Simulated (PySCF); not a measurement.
# InSiH4ClO (SMILES [SiH3][O][InH][Cl]) at 3 levels

We compute a comparison of 3 runs (HF/def2-SVP, HF/ma-def2-SVP, HF/def2-SVPD) of InSiH4ClO. The job is set up through a Python script.

The calculation is run with PySCF 2.14.0.

### Step 1. Starting point

InSiH4ClO has 8 atoms, charge 0, and is taken as a singlet. As SMILES, `[SiH3][O][InH][Cl]`. Geometry: a GFN2-xTB relaxation, a rough one for these elements and not checked as a minimum. This is one conformer, not always the lowest.

Bond lengths: Si1–O2 1.616 Å, O2–In3 1.950 Å, In3–Cl4 2.279 Å, Si1–H5 1.474 Å, Si1–H6 1.468 Å, Si1–H7 1.465 Å, In3–H8 1.692 Å. Angles: Si1–O2–In3 142.7°, O2–In3–Cl4 114.3°, O2–Si1–H5 111.6°, O2–Si1–H6 107.0°, O2–Si1–H7 104.5°, O2–In3–H8 110.2°, Cl4–In3–H8 135.5°, H5–Si1–H6 110.0°, H5–Si1–H7 110.8°, H6–Si1–H7 112.7°.

### Step 2. The polarisability at HF/def2-SVP (core potential) (run 1)

job.py

```python
# [SiH3][O][InH][Cl]
import numpy
from pyscf import gto, scf
from pyscf.prop.polarizability import rhf

system = gto.M(
    atom='''
Si       0.320700       1.429820       0.007680
O        0.308450      -0.081550       0.579490
In      -0.329680      -1.882490       0.191060
Cl      -1.334610      -2.101560      -1.842680
H       -0.002640       1.469090      -1.429980
H       -0.681500       2.186100       0.769060
H        1.687470       1.900760       0.247950
H        0.031800      -2.920170       1.477430
''',
    ecp={'In': 'def2-svp'},
    max_memory=1860,
    basis='def2-svp',
    verbose=3,
)

mf = scf.RHF(system)
mf.conv_tol = 1e-10
mf.kernel()
if not mf.converged:
    mf = mf.newton().run(mf.mo_coeff, mf.mo_occ)

energy = mf.e_tot
print('Final energy', energy)
pol = rhf.Polarizability(mf)
alpha = pol.polarizability()
print('isotropic polarizability %.4f bohr^3' % (numpy.trace(alpha) / 3))
alpha_w = pol.polarizability_with_freq(freq=0.0774)
beta = pol.hyper_polarizability()
```

Run with:

```sh
$ OMP_NUM_THREADS=1 python job.py
```

Log:

```text
converged SCF energy = -1014.62692884357
Final energy -1014.6269288435656
isotropic polarizability 54.8849 bohr^3
```

Run time: 74 s. Hardware: 1 thread of Arm Neoverse V1, shared host; peak memory 0.2 GiB.

### Step 3. The response to a field at HF/ma-def2-SVP (core potential) (run 2)

job.py

```python
import numpy
from pyscf import gto
from pyscf.prop.polarizability import rhf

mol = gto.M(
    atom=[
    ('Si', (0.320700, 1.429820, 0.007680)),
    ('O', (0.308450, -0.081550, 0.579490)),
    ('In', (-0.329680, -1.882490, 0.191060)),
    ('Cl', (-1.334610, -2.101560, -1.842680)),
    ('H', (-0.002640, 1.469090, -1.429980)),
    ('H', (-0.681500, 2.186100, 0.769060)),
    ('H', (1.687470, 1.900760, 0.247950)),
    ('H', (0.031800, -2.920170, 1.477430)),
],
    ecp={'In': 'def2-svp'},
    basis='ma-def2-svp',
    verbose=4,
    spin=0,
    max_memory=1860,
)

mf = mol.RHF()
mf.conv_tol = 1e-10
mf.kernel()
if not mf.converged:
    mf = mf.newton().run(mf.mo_coeff, mf.mo_occ)

etot = mf.e_tot
print('Final energy', etot)
pol = rhf.Polarizability(mf)
alpha = pol.polarizability()
print('isotropic polarizability %.4f bohr^3' % (numpy.trace(alpha) / 3))
alpha_w = pol.polarizability_with_freq(freq=0.0774)
beta = pol.hyper_polarizability()
```

Run with:

```sh
$ OMP_NUM_THREADS=1 python job.py
```

Log:

```text
PySCF version 2.14.0

[... 64 lines left out ...]
converged SCF energy = -1014.62799986325
Final energy -1014.6279998632465
[... 2 lines left out ...]
isotropic polarizability 59.0932 bohr^3
```

Wall time 85 s (1 thread of Arm Neoverse V1, shared host); peak memory 0.22 GiB.

### Step 4. The polarisability at HF/def2-SVPD (core potential) (run 3)

run.py

```python
import numpy
from pyscf import gto
from pyscf.prop.polarizability import rhf

mol = gto.Mole()
mol.atom = [
    ('Si', (0.320700, 1.429820, 0.007680)),
    ('O', (0.308450, -0.081550, 0.579490)),
    ('In', (-0.329680, -1.882490, 0.191060)),
    ('Cl', (-1.334610, -2.101560, -1.842680)),
    ('H', (-0.002640, 1.469090, -1.429980)),
    ('H', (-0.681500, 2.186100, 0.769060)),
    ('H', (1.687470, 1.900760, 0.247950)),
    ('H', (0.031800, -2.920170, 1.477430)),
]
mol.max_memory = 1860
mol.ecp = {'In': 'def2-svp'}
mol.spin = 0
mol.verbose = 4
mol.basis = 'def2-svpd'
mol.build()

myscf = mol.RHF()
myscf.conv_tol = 1e-10
myscf.kernel()
if not myscf.converged:
    myscf = myscf.newton().run(myscf.mo_coeff, myscf.mo_occ)

energy = myscf.e_tot
print('E(%s) = %.9f' % ('HF', energy))
pol = rhf.Polarizability(myscf)
alpha = pol.polarizability()
print('isotropic polarizability %.4f bohr^3' % (numpy.trace(alpha) / 3))
alpha_w = pol.polarizability_with_freq(freq=0.0774)
beta = pol.hyper_polarizability()
```

Run with:

```sh
$ OMP_NUM_THREADS=1 python run.py
```

Log:

```text
PySCF version 2.14.0

[... 64 lines left out ...]
converged SCF energy = -1014.64315879761
[... 3 lines left out ...]
isotropic polarizability 68.0823 bohr^3
```

It took 5.6 min on 1 thread of Arm Neoverse V1, shared host; peak memory 0.47 GiB.

### Step 5. All runs side by side

```
run                            level   energy (Eh)  dipole moment (D)  HOMO energy (eV)  LUMO energy (eV)  wall time
  1     HF/def2-SVP (core potential)  -1014.626929               1.98            -11.80              1.05       74 s
  2  HF/ma-def2-SVP (core potential)  -1014.628000               2.08            -11.91              0.46       85 s
  3    HF/def2-SVPD (core potential)  -1014.643159               2.05            -11.87              0.86    5.6 min
```

### Step 6. What came out

| quantity | value |
| --- | --- |
| run 3: total energy | -1014.64316 Eh |
| run 3: dipole moment | 2.05 D |
| run 3: HOMO energy | -11.87 eV |
| run 3: LUMO energy | 0.86 eV |
| run 3: HOMO–LUMO gap | 12.73 eV |
| run 3: mean static polarisability | 68.1 bohr³ |
| run 3: mean polarisability at ω = 0.0774 Eh | 70.3 bohr³ |

**Reading.** The dipole moment (its size) runs from 1.98 D (HF/def2-SVP) to 2.08 D (HF/ma-def2-SVP). The HOMO–LUMO gap runs from 12.37 eV (HF/ma-def2-SVP) to 12.84 eV (HF/def2-SVP). All runs together took 8.2 min, the longest 5.6 min.
